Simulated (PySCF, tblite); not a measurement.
**C2H6F4GeSi2: geometry, infrared bands and NMR shifts**

What infrared bands and NMR shifts should C2H6F4GeSi2 (`F[SiH2][Ge@@H]([SiH3])[C](F)=C(F)F`) show?

Computed with tblite 0.8.0 and PySCF 2.14.0, with density-fitted response routines of our own, on a single molecule in the gas phase. Atoms are numbered from 0 throughout.

### 1 The molecule as given

15 atoms, charge 0, multiplicity 1; geometry from: force field or distance geometry start.

Bonds of the start (Å): F0–Si1 1.67, Si1–Ge2 2.32, Ge2–Si3 2.34, Ge2–C4 1.90, C4–F5 1.35, C4–C6 1.34, C6–F7 1.37, C6–F8 1.36, Si1–H9 1.48, Si1–H10 1.49, Ge2–H11 1.54, Si3–H12 1.44, Si3–H13 1.47, Si3–H14 1.49.

### 2 Optimising the geometry with GFN2-xTB

What the job is given:

```
{"job": {"kind": "relax", "xc": "GFN2-xTB", "basis": "xTB"}, "charge": 0, "multiplicity": 1}
F     -1.152000    -2.976600    -1.272200
Si    -1.543900    -1.741100    -0.223700
Ge    -0.077200     0.034500    -0.484400
Si    -1.227100     1.877700     0.379500
C      1.580700    -0.277900     0.396000
F      1.545200    -0.877900     1.602000
C      2.764100     0.060600    -0.124200
F      2.881800     0.673800    -1.342300
F      3.862900    -0.237200     0.628700
H     -1.439500    -2.227700     1.167200
H     -2.944200    -1.350700    -0.527300
H      0.068400     0.227300    -2.009700
H     -1.029100     3.000900    -0.500400
H     -2.651300     1.561500     0.596300
H     -0.643200     2.260600     1.692300
```

Started as:

```console
$ OMP_NUM_THREADS=1 python probes_run.py task.json out
```

One launch serves the whole session: the jobs run in the order shown.

Output:

```text
step      E/eV     max force
  0    -862.19543    1.851
  1    -862.38137    1.319
  2    -862.51028    1.664
  3    -862.57308    0.952
  4    -862.61745    0.438
  5    -862.63718    0.413
  6    -862.65897    0.490
  7    -862.68159    0.573
  8    -862.69803    0.363
  9    -862.70775    0.249
 10    -862.71459    0.244
 11    -862.72103    0.310
 12    -862.72596    0.224
 13    -862.72907    0.146
 14    -862.73147    0.141
 15    -862.73428    0.153
 16    -862.73762    0.198
 17    -862.74053    0.171
 18    -862.74244    0.087
 19    -862.74383    0.093
 20    -862.74528    0.113
 21    -862.74700    0.143
 22    -862.74874    0.119
 23    -862.75035    0.104
 24    -862.75209    0.109
 25    -862.75435    0.146
 26    -862.75726    0.191
 27    -862.76064    0.208
 28    -862.76404    0.181
 29    -862.76686    0.138
 30    -862.76909    0.143
 31    -862.77122    0.179
 32    -862.77338    0.204
 33    -862.77587    0.199
 34    -862.77867    0.176
 35    -862.78103    0.116
 36    -862.78256    0.102
 37    -862.78365    0.102
 38    -862.78476    0.110
 39    -862.78630    0.134
 40    -862.78822    0.153
 41    -862.78993    0.123
 42    -862.79095    0.061
 43    -862.79150    0.052
 44    -862.79190    0.051
 45    -862.79239    0.074
 46    -862.79301    0.074
 47    -862.79351    0.055
 48    -862.79376    0.031
 49    -862.79388    0.030
 50    -862.79401    0.031
 51    -862.79423    0.053
 52    -862.79450    0.061
 53    -862.79469    0.038
 54    -862.79477    0.016
 55    -862.79481    0.015
 56    -862.79485    0.019
 57    -862.79490    0.021
 58    -862.79495    0.017
 59    -862.79499    0.012
 60    -862.79502    0.016
 61    -862.79505    0.017
 62    -862.79508    0.013
 63    -862.79511    0.014
 64    -862.79514    0.017
 65    -862.79519    0.023
 66    -862.79528    0.031
 67    -862.79542    0.033
 68    -862.79561    0.043
 69    -862.79584    0.048
 70    -862.79613    0.054
 71    -862.79653    0.078
 72    -862.79698    0.075
 73    -862.79741    0.044
 74    -862.79772    0.046
 75    -862.79796    0.059
 76    -862.79820    0.094
 77    -862.79863    0.076
 78    -862.79935    0.034
 79    -862.79956    0.039
 80    -862.79980    0.047
 81    -862.80023    0.066
 82    -862.80102    0.111
 83    -862.80120    0.158
 84    -862.80289    0.085
 85    -862.80349    0.042
 86    -862.80390    0.051
 87    -862.80411    0.062
 88    -862.80497    0.116
 89    -862.80635    0.193
 90    -862.80841    0.170
 91    -862.80576    0.400
 92    -862.81106    0.143
 93    -862.81235    0.060
 94    -862.81302    0.210
 95    -862.81450    0.090
 96    -862.81547    0.095
 97    -862.81592    0.267
 98    -862.81834    0.083
 99    -862.81960    0.069
100    -862.81573    0.415
101    -862.82156    0.066
102    -862.82263    0.072
103    -862.81744    0.511
104    -862.82459    0.080
105    -862.82559    0.084
106    -862.82190    0.449
107    -862.82797    0.089
108    -862.82907    0.086
109    -862.83147    0.313
110    -862.83353    0.122
111    -862.83491    0.081
112    -862.83651    0.144
113    -862.83756    0.112
114    -862.83894    0.142
115    -862.84150    0.129
116    -862.84244    0.109
117    -862.84305    0.103
118    -862.84375    0.085
119    -862.84470    0.090
120    -862.84548    0.061
121    -862.84579    0.101
122    -862.84625    0.064
123    -862.84656    0.067
124    -862.84726    0.107
125    -862.84840    0.084
126    -862.84914    0.063
127    -862.85013    0.073
128    -862.85121    0.123
129    -862.85197    0.094
130    -862.85301    0.075
131    -862.85391    0.091
132    -862.85487    0.068
133    -862.85543    0.075
134    -862.85595    0.057
135    -862.85643    0.070
136    -862.85688    0.061
137    -862.85739    0.061
138    -862.85797    0.073
139    -862.85878    0.085
140    -862.85984    0.108
141    -862.86113    0.117
142    -862.86251    0.091
143    -862.86352    0.118
144    -862.86475    0.074
145    -862.86583    0.070
146    -862.86729    0.064
147    -862.86838    0.081
148    -862.86920    0.076
149    -862.86973    0.083
150    -862.87008    0.057
151    -862.87051    0.108
152    -862.87105    0.074
153    -862.87192    0.048
154    -862.87232    0.055
155    -862.87298    0.056
156    -862.87340    0.069
157    -862.87378    0.062
158    -862.87403    0.049
159    -862.87420    0.031
160    -862.87434    0.028
161    -862.87451    0.028
162    -862.87465    0.033
163    -862.87486    0.043
164    -862.87502    0.028
165    -862.87515    0.027
166    -862.87527    0.030
167    -862.87545    0.041
168    -862.87569    0.048
169    -862.87595    0.046
170    -862.87625    0.050
171    -862.87660    0.051
172    -862.87705    0.057
173    -862.87762    0.068
174    -862.87831    0.060
175    -862.87878    0.093
176    -862.87963    0.067
177    -862.88020    0.052
178    -862.88093    0.051
179    -862.88132    0.044
180    -862.88183    0.056
181    -862.88215    0.038
182    -862.88233    0.031
183    -862.88244    0.031
184    -862.88253    0.025
185    -862.88261    0.019
186    -862.88267    0.021
187    -862.88273    0.019
188    -862.88278    0.020
189    -862.88285    0.020
190    -862.88294    0.024
191    -862.88306    0.026
192    -862.88319    0.022
193    -862.88329    0.016
194    -862.88335    0.016
195    -862.88339    0.016
196    -862.88345    0.017
197    -862.88354    0.024
198    -862.88364    0.027
199    -862.88373    0.025
200    -862.88381    0.025
201    -862.88387    0.021
202    -862.88394    0.018
203    -862.88399    0.010
204    -862.88401    0.010
```

The steps of the relaxation: (not every step is listed)

```csv
step,energy from step 0 (eV),largest force (eV/Å)
0,0.0000,1.8509
1,-0.1859,1.3187
2,-0.3148,1.6641
3,-0.3777,0.9522
4,-0.4220,0.4377
5,-0.4417,0.4131
6,-0.4635,0.4902
7,-0.4862,0.5732
8,-0.5026,0.3635
27,-0.5652,0.2080
46,-0.5976,0.0737
65,-0.5998,0.0231
84,-0.6075,0.0845
103,-0.6220,0.5107
122,-0.6508,0.0643
141,-0.6657,0.1171
160,-0.6789,0.0276
179,-0.6859,0.0443
198,-0.6882,0.0271
199,-0.6883,0.0246
200,-0.6884,0.0246
201,-0.6884,0.0206
202,-0.6885,0.0177
203,-0.6886,0.0103
204,-0.6886,0.0096
```

Close pairs (by a distance rule), those that changed most:

```csv
bond,before (Å),after (Å),change (Å)
Ge2–C4,1.903,1.978,+0.075
F0–Si1,1.667,1.615,-0.052
Si1–Ge2,2.318,2.357,+0.039
C6–F8,1.365,1.327,-0.038
Ge2–Si3,2.338,2.374,+0.036
C6–F7,1.369,1.339,-0.030
Si1–H10,1.485,1.456,-0.029
Si3–H14,1.487,1.466,-0.021
```

The end geometry stands in the next job.

### 3 Harmonic vibrations with GFN2-xTB

What the job is given:

```
{"job": {"kind": "ir", "xc": "GFN2-xTB", "basis": "xTB"}, "charge": 0, "multiplicity": 1}
F     -2.914244    -1.861374    -0.690170
Si    -1.425787    -2.117737    -0.118855
Ge    -0.281917    -0.092233    -0.498784
Si    -1.001580     2.127177    -0.062407
C      1.371686    -0.383774     0.546222
F      1.334826    -1.303728     1.542696
C      2.480044     0.295294     0.334037
F      2.500670     1.216784    -0.637212
F      3.656177     0.236363     0.945282
H     -0.941865    -3.256661    -0.890229
H     -1.638830    -2.439369     1.285435
H      0.331317    -0.143497    -1.895002
H     -0.143274     3.090937    -0.748519
H     -2.384056     2.278898    -0.517971
H     -0.947581     2.360911     1.383565
```

Output:

```text
mode    cm-1     km/mol
  1      16.5      0.35
  2      25.9      3.19
  3      38.2      0.18
  4      56.6      1.92
  5      61.0      0.43
  6      71.9      0.17
  7     120.3      4.05
  8     145.9      6.15
  9     156.2      6.70
 10     238.0     14.26
 11     288.6     17.62
 12     326.9      9.90
 13     337.2      2.50
 14     382.4      2.38
 15     399.3     26.71
 16     446.0      5.36
 17     453.1     24.52
 18     466.1     15.05
 19     474.5     19.21
 20     567.4     39.54
 21     600.1     12.88
 22     621.7    592.43
 23     674.7    205.25
 24     696.6     83.55
 25     754.9    612.38
 26     768.8     70.26
 27     772.9    100.31
 28     776.6    141.92
 29     800.7    293.46
 30     964.2     71.37
 31    1114.9    182.96
 32    1156.6    188.38
 33    1745.9    237.39
 34    1831.9    449.36
 35    2238.1    188.95
 36    2259.3    235.57
 37    2275.1    243.01
 38    2286.6    303.12
 39    2307.6    233.83
```

Which atoms move in the most intense modes:

```csv
cm⁻¹,km/mol,atoms
622,592.4,"H11 72 %, H9 10 %"
755,612.4,"H10 32 %, H9 25 %, H14 13 %"
801,293.5,"F0 55 %, Si1 39 %"
1746,237.4,"C6 56 %, C4 41 %"
1832,449.4,H11 99 %
2259,235.6,H13 90 %
2275,243.0,H12 91 %
2287,303.1,H9 94 %
```

### 4 NMR shieldings: PBE0/pcSseg-1

The job, as its differences from that of step 3:

```diff
@@ -1,2 +1,2 @@
-{"job": {"kind": "ir", "xc": "GFN2-xTB", "basis": "xTB"}, "charge": 0, "multiplicity": 1}
+{"job": {"kind": "nmr", "xc": "PBE0", "basis": "pcSseg-1"}, "charge": 0, "multiplicity": 1}
 F     -2.914244    -1.861374    -0.690170
```

With the program's defaults for keys left out, this is: GIAO PBE0/pcSseg-1 NMR shielding, non-relativistic, gas phase.

Output:

```text
coarse grid: 66632 points
cycle   1  E = -3133.7696199358  dE =  3.108e-01  |g| = 1.198e+00  |ddm| = 3.754e+00
cycle   2  E = -3133.5787692341  dE =  1.909e-01  |g| = 1.609e+00  |ddm| = 1.751e+00
cycle   3  E = -3133.9242506496  dE = -3.455e-01  |g| = 1.982e-01  |ddm| = 1.214e+00
cycle   4  E = -3133.9294825534  dE = -5.232e-03  |g| = 6.914e-02  |ddm| = 1.671e-01
cycle   5  E = -3133.9299835071  dE = -5.010e-04  |g| = 1.183e-02  |ddm| = 5.087e-02
cycle   6  E = -3133.9300022810  dE = -1.877e-05  |g| = 4.343e-03  |ddm| = 1.091e-02
cycle   7  E = -3133.9300046927  dE = -2.412e-06  |g| = 1.040e-03  |ddm| = 3.752e-03
final grid: 137960 points
cycle   8  E = -3133.9297993208  dE =  1.160e-07  |g| = 1.504e-03  |ddm| = 2.959e-03
cycle   9  E = -3133.9297987837  dE =  5.371e-07  |g| = 2.357e-03  |ddm| = 2.989e-03
cycle  10  E = -3133.9297996876  dE = -9.039e-07  |g| = 1.603e-04  |ddm| = 1.829e-03
cycle  11  E = -3133.9297996930  dE = -5.412e-09  |g| = 3.913e-05  |ddm| = 1.735e-04
cycle  12  E = -3133.9297996933  dE = -2.583e-10  |g| = 6.785e-06  |ddm| = 3.319e-05
converged SCF energy = -3133.9297996933

GIAO shielding tensors (ppm)
atom      isotropic    diamagn.    paramagn.     s11        s22        s33       span
  0 F      426.176     465.510     -39.335    375.117    439.472    463.938     88.822
  1 Si     332.889     876.067    -543.179    257.947    312.333    428.386    170.439
  2 Ge    1635.800    2762.244   -1126.443   1555.923   1621.320   1730.158    174.235
  3 Si     453.488     879.986    -426.497    439.589    450.853    470.023     30.435
  4 C       50.153     257.758    -207.605     12.648     65.431     72.379     59.731
  5 F      370.970     473.460    -102.490    285.440    385.776    441.693    156.253
  6 C       17.627     252.375    -234.748    -62.916     55.061     60.736    123.652
  7 F      288.022     477.796    -189.774    231.593    302.930    329.543     97.950
  8 F      255.723     469.774    -214.051    193.763    284.772    288.633     94.870
  9 H       25.624      27.278      -1.655     21.646     24.933     30.292      8.645
 10 H       25.761      27.825      -2.064     21.497     25.692     30.094      8.597
 11 H       27.062      31.535      -4.473     20.790     22.504     37.892     17.102
 12 H       27.734      28.514      -0.780     23.544     26.175     33.483      9.939
 13 H       27.812      28.248      -0.436     23.601     25.671     34.164     10.563
 14 H       27.786      28.447      -0.661     23.999     25.762     33.598      9.599
```

It took 1.8 min on 1 thread of Arm Neoverse N1, shared host; peak memory 0.98 GiB.

Shifts follow as δ = σ(reference) − σ, with reference shieldings (ppm) from runs at the same level and on the same kind of geometry: 1H TMS 31.72, 13C TMS 186.9, 29Si TMS 349.2, 19F CFCl3 170.9, 73Ge GeMe4 1331. The references are single molecules in the gas phase, so shifts against H2O, NH3, PH3, H3PO4 or CFCl3 are not on the usual liquid scales and can be off by tens of ppm. Atoms listed in one row are averaged.

```csv
atoms,environment,σ (ppm),δ (ppm)
C6,fully substituted alkene carbon,17.6,169.3
C4,fully substituted alkene carbon,50.2,136.8
H9,"hydrogen on a silicon bonded to F, Ge",25.62,6.09
H10,"hydrogen on a silicon bonded to F, Ge",25.76,5.96
H11,"hydrogen on a germanium bonded to C, 2 Si",27.06,4.66
"H12, H13, H14",hydrogen on a silicon bonded to Ge,27.78,3.94
F8,vinylic fluorine,255.7,-84.8
F7,vinylic fluorine,288.0,-117.1
F5,vinylic fluorine,371.0,-200.0
F0,fluorine bonded to Si,426.2,-255.2
Si1,"silicon bonded to F, Ge, 2 H",332.9,16.3
Si3,"silicon bonded to Ge, 3 H",453.5,-104.3
Ge2,"germanium bonded to C, 2 Si, H",1636,-305
```

The run also stored atomic charges by several schemes (e):

```csv
atoms,Mulliken,IAO,Hirshfeld,ESP fit
F0,-0.43,-0.55,-0.22,-0.32
Si1,0.93,0.87,0.35,0.59
Ge2,-0.34,0.18,0.17,0.07
Si3,0.44,0.35,0.24,0.30
C4,-0.14,-0.05,-0.06,-0.20
F5,-0.28,-0.27,-0.09,-0.12
C6,0.59,0.51,0.14,0.42
F7,-0.25,-0.25,-0.06,-0.17
F8,-0.23,-0.23,-0.06,-0.14
```

Mayer bond orders: F0–Si1 0.90, Si1–Ge2 0.85, Ge2–Si3 0.86, Ge2–C4 0.79, C4–F5 0.90, C4–C6 1.72, C6–F7 0.98, C6–F8 1.03.

The fields below are evaluated on a grid from the run's orbitals.

Frontier orbitals at PBE0/pcSseg-1, with the share of their density that lies nearest to each atom:

```csv
orbital,energy (eV),lies on
HOMO,-7.49,"C4, C6 about 29 % each; F5 10 %; F7, F8 about 8 % each"
LUMO,-1.31,Si1 20 %; Ge2 19 %; H9 11 %
```

ELF in a plane through or near 5 of the atoms.

Values, 10 rows by 14 columns:
```
0.00 0.00 0.00 0.00 0.00 0.00 0.00 0.00 0.00 0.00 0.00 0.00 0.00 0.00
0.00 0.00 0.00 0.00 0.00 0.01 0.27 0.74 0.07 0.00 0.00 0.00 0.00 0.00
0.00 0.00 0.00 0.10 0.78 0.34 0.91 1.00 0.86 0.00 0.00 0.00 0.00 0.00
0.00 0.00 0.00 0.81 1.00 0.92 0.19 0.49 0.06 0.00 0.25 0.17 0.01 0.00
0.00 0.00 0.00 0.00 0.01 0.17 0.75 0.22 0.49 0.17 0.79 0.78 0.34 0.00
0.00 0.00 0.01 0.47 0.65 0.05 0.49 0.44 0.72 0.15 0.24 0.19 0.01 0.00
0.00 0.00 0.00 0.04 0.41 0.41 0.78 0.42 0.06 0.49 0.98 0.92 0.06 0.00
0.00 0.00 0.07 0.72 0.72 0.15 0.16 0.01 0.00 0.03 0.38 0.14 0.00 0.00
0.00 0.00 0.00 0.02 0.06 0.00 0.00 0.00 0.00 0.00 0.00 0.00 0.00 0.00
0.00 0.00 0.00 0.00 0.00 0.00 0.00 0.00 0.00 0.00 0.00 0.00 0.00 0.00
```
The map spans 12.0 Å across and 11.9 Å up, centred on the molecule. Atoms in the plane (x, y in Å): F0 (3.4, 0.9), Si1 (2.5, -0.4), Ge2 (0.3, 0.2), C6 (-1.9, -1.6), H12 (-2.1, 2.3).

On the surface of density 0.002 e/bohr³ the electrostatic potential runs from -0.96 V near F0 to 1.38 V near H9.

### 5 Summary of results

```
                                                              quantity                              value
                             strongest single infrared mode (GFN2-xTB)               755 cm⁻¹, 612 km/mol
                                          zero-point energy (GFN2-xTB)                      42.5 kcal/mol
                                13C shifts against TMS (PBE0/pcSseg-1)                   169.3, 136.8 ppm
1H shifts against TMS (PBE0/pcSseg-1, means over atoms taken as alike)         6.09, 5.96, 4.66, 3.94 ppm
                              19F shifts against CFCl3 (PBE0/pcSseg-1)  -84.8, -117.1, -200.0, -255.2 ppm
                               29Si shifts against TMS (PBE0/pcSseg-1)                   16.3, -104.3 ppm
                             73Ge shifts against GeMe4 (PBE0/pcSseg-1)                           -305 ppm
                                 surface potential, least and greatest                 -0.96 V and 1.38 V
```

The optimisation took 204 steps and gained 0.689 eV; among the close pairs (by a distance rule), Ge2–C4 changed most, from 1.903 to 1.978 Å. All 39 modes are real, so the xTB geometry is a minimum. The strongest single mode, at 755 cm⁻¹, is spread over many atoms; the largest shares are those of H10, H9. Unscaled tight-binding wavenumbers are off by several per cent, some by more. Its intensities can rank the bands wrongly. At PBE0/pcSseg-1, counted by nearest atom on the grid, the HOMO lies on C4, C6 about 29 % each; F5 10 %, the LUMO on Si1 20 %; Ge2 19 %. Spin-orbit coupling is left out, which matters for shieldings and couplings at and beside the heavy atoms.
